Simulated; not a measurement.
# Fe4N: the cost of one run

Method: DFT PBE, scalar-relativistic, plane waves, PAW.

## Step 1: The structure to begin with

Symmetry: Pm-3m, No. 221, cubic system. The conventional cell has a = 3.787 Å, b = 3.787 Å, c = 3.787 Å, α = 90.00°, β = 90.00°, γ = 90.00°. Fe (site symmetry 4/mmm) is surrounded by 2 N at 1.89 Å. Around Fe (site symmetry m-3m) lie 12 Fe at 2.68 Å. N (site symmetry m-3m) has 6 Fe at 1.89 Å as nearest neighbours.

Structure file:

```cif
data_structure
_symmetry_space_group_name_H-M 'P 1'
_symmetry_Int_Tables_number 1
_cell_length_a 3.7874
_cell_length_b 3.7874
_cell_length_c 3.7874
_cell_angle_alpha 90.000
_cell_angle_beta 90.000
_cell_angle_gamma 90.000
_cell_volume 54.33
loop_
_atom_site_label
_atom_site_type_symbol
_atom_site_fract_x
_atom_site_fract_y
_atom_site_fract_z
_atom_site_occupancy
Fe1 Fe 0.50000 0.00000 0.00000 1
Fe2 Fe 0.00000 0.50000 0.00000 1
Fe3 Fe 0.00000 0.00000 0.50000 1
Fe4 Fe 0.50000 0.50000 0.50000 1
N1 N 0.00000 0.00000 0.00000 1
```

This cell comes from an earlier session at PBE: 10.865 Å³/atom at 0.03 GPa, on a 10×10×10 mesh.

## Step 2: Field gradients and densities at the nuclei

Input file input.yaml:

```yaml
crystal:
  lattice:
    - [3.7873814969, 0.0, 0.0]
    - [0.0, 3.7873814969, 0.0]
    - [0.0, 0.0, 3.7873814969]
  atoms:
    - { symbol: Fe, position: [0.5, 0.0, 0.0], spin: 2.38 }
    - { symbol: Fe, position: [0.0, 0.5, 0.0], spin: 2.38 }
    - { symbol: Fe, position: [0.0, 0.0, 0.5], spin: 2.38 }
    - { symbol: Fe, position: [0.5, 0.5, 0.5], spin: 3.29 }
    - { symbol: "N", position: [0.0, 0.0, 0.0] }
basis:
  ecutwfc: 420
  ecutrho_ratio: 4
kpoints:
  mp_grid: { grid: [10, 10, 10] }
hamiltonian:
  xc: pbe
scf:
  occupations: { method: gaussian, width: 0.05 }
  lower_state_search: "off"
output:
  forces: true
  stress: true
  eigenvalues: true
  populations: true
  efg:
    contact_densities: true
    quadrupole_moments_barn: { "N": 0.02044, Fe: 0.16 }
magnetization:
  spin_polarized: true
checkpoint:
  read: start.run
  write: ck
  compress: false
  write_wavefunctions: false
  write_every: 100000
```

The run starts from a saved state of the same cell, the folder start.run.

The run is started by

```bash
> dft run input.yaml --threads 2 --pin off --max-ram 5120MiB --backend cpu --events-out ev --progress --plain --runs-dir out
```

What time and memory should one allow on 2 threads of Arm Neoverse N1, shared host?

About 17 s, with a peak of 0.52 GiB.
